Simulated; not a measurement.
# WCSe2O: the cost of one run

Method: DFT PBE+D3(BJ), scalar-relativistic, plane waves, PAW.

4 further runs of the same task are left out: 4 set aside as unsound or not needed.

## 1. The starting structure

Symmetry: P-6m2, No. 187, hexagonal system. Conventional cell: a = 3.286 Å, b = 3.286 Å, c = 32.000 Å, α = 90.00°, β = 90.00°, γ = 120.00°. W (site symmetry -6m2) has 6 Se at 2.54 Å as nearest neighbours. Around Se (site symmetry 3m) lie 3 W at 2.54 Å.

As a file:

```
W Se
1.0
     3.28575    0.00000    0.00000
    -1.64288    2.84555    0.00000
     0.00000    0.00000   32.00000
W Se
1 2
Cartesian
  0.0000 0.0000 16.0000
  0.0000 1.8970 17.6844
  0.0000 1.8970 14.3156
```

This sheet was relaxed beforehand with the same method; its gap on the mesh is 1.67 eV.

## 2. Plan of the scan

Atoms count from 1 in the order of the input.

CO (O end down) is moved over the surface cell at a fixed height above a rigid substrate; the origin of the map has the adsorbate above Se2; the height is held at 4.00 Å.

- position of O4 along the first surface vector, from above Se2: 6 values from 0.000 to 0.833, periodic
- position of O4 along the second surface vector, from above Se2: 6 values from 0.000 to 0.833, periodic

Nothing else is relaxed. Points are written as (first, second).

The two vectors of the plane (Å): (3.286, 0.000, 0.000); (-1.643, 2.845, 0.000).

## 3. Grid point (0/6, 0/6) of the map's two axes

The cell repeats along c, and a dipole correction in the vacuum removes the field between the copies.

input.yaml

```yaml
crystal:
  lattice:
    - [3.2857532504, 0.0, 0.0]
    - [-1.6428766252, 2.8455457854, 0.0]
    - [0.0, 0.0, 22.518709536]
  atoms:
    - { symbol: W, position: [0.0, 0.0, 0.2524280869] }
    - { symbol: Se, position: [0.3333333333, 0.6666666667, 0.3272261017] }
    - { symbol: Se, position: [0.3333333333, 0.6666666667, 0.1776300722] }
    - { symbol: O, position: [0.3333333333, 0.6666666667, 0.5048561738] }
    - { symbol: C, position: [0.3333333333, 0.6666666667, 0.5559248196] }
basis:
  ecutwfc: 420
kpoints:
  mp_grid: { grid: [9, 9, 1] }
hamiltonian:
  xc: pbe
  pseudopotentials: { kind: paw, paw: { folder: soft_1 } }
  dispersion: d3bj
scf:
  occupations: { method: gaussian, width: 0.05 }
output:
  forces: true
  eigenvalues: true
efield:
  axis: 3
  dipole_correction: true
  ramp_width: 0.04
```

On the command line:

```bash
$ dft run input.yaml --threads 1 --pin off --max-ram 3072MiB --backend cpu --events-out ev --progress --plain --runs-dir out
```

Q: Estimate wall time and peak memory on 1 thread of Arm Neoverse V2, shared host.

About 9.1 s, with a peak of 0.42 GiB.
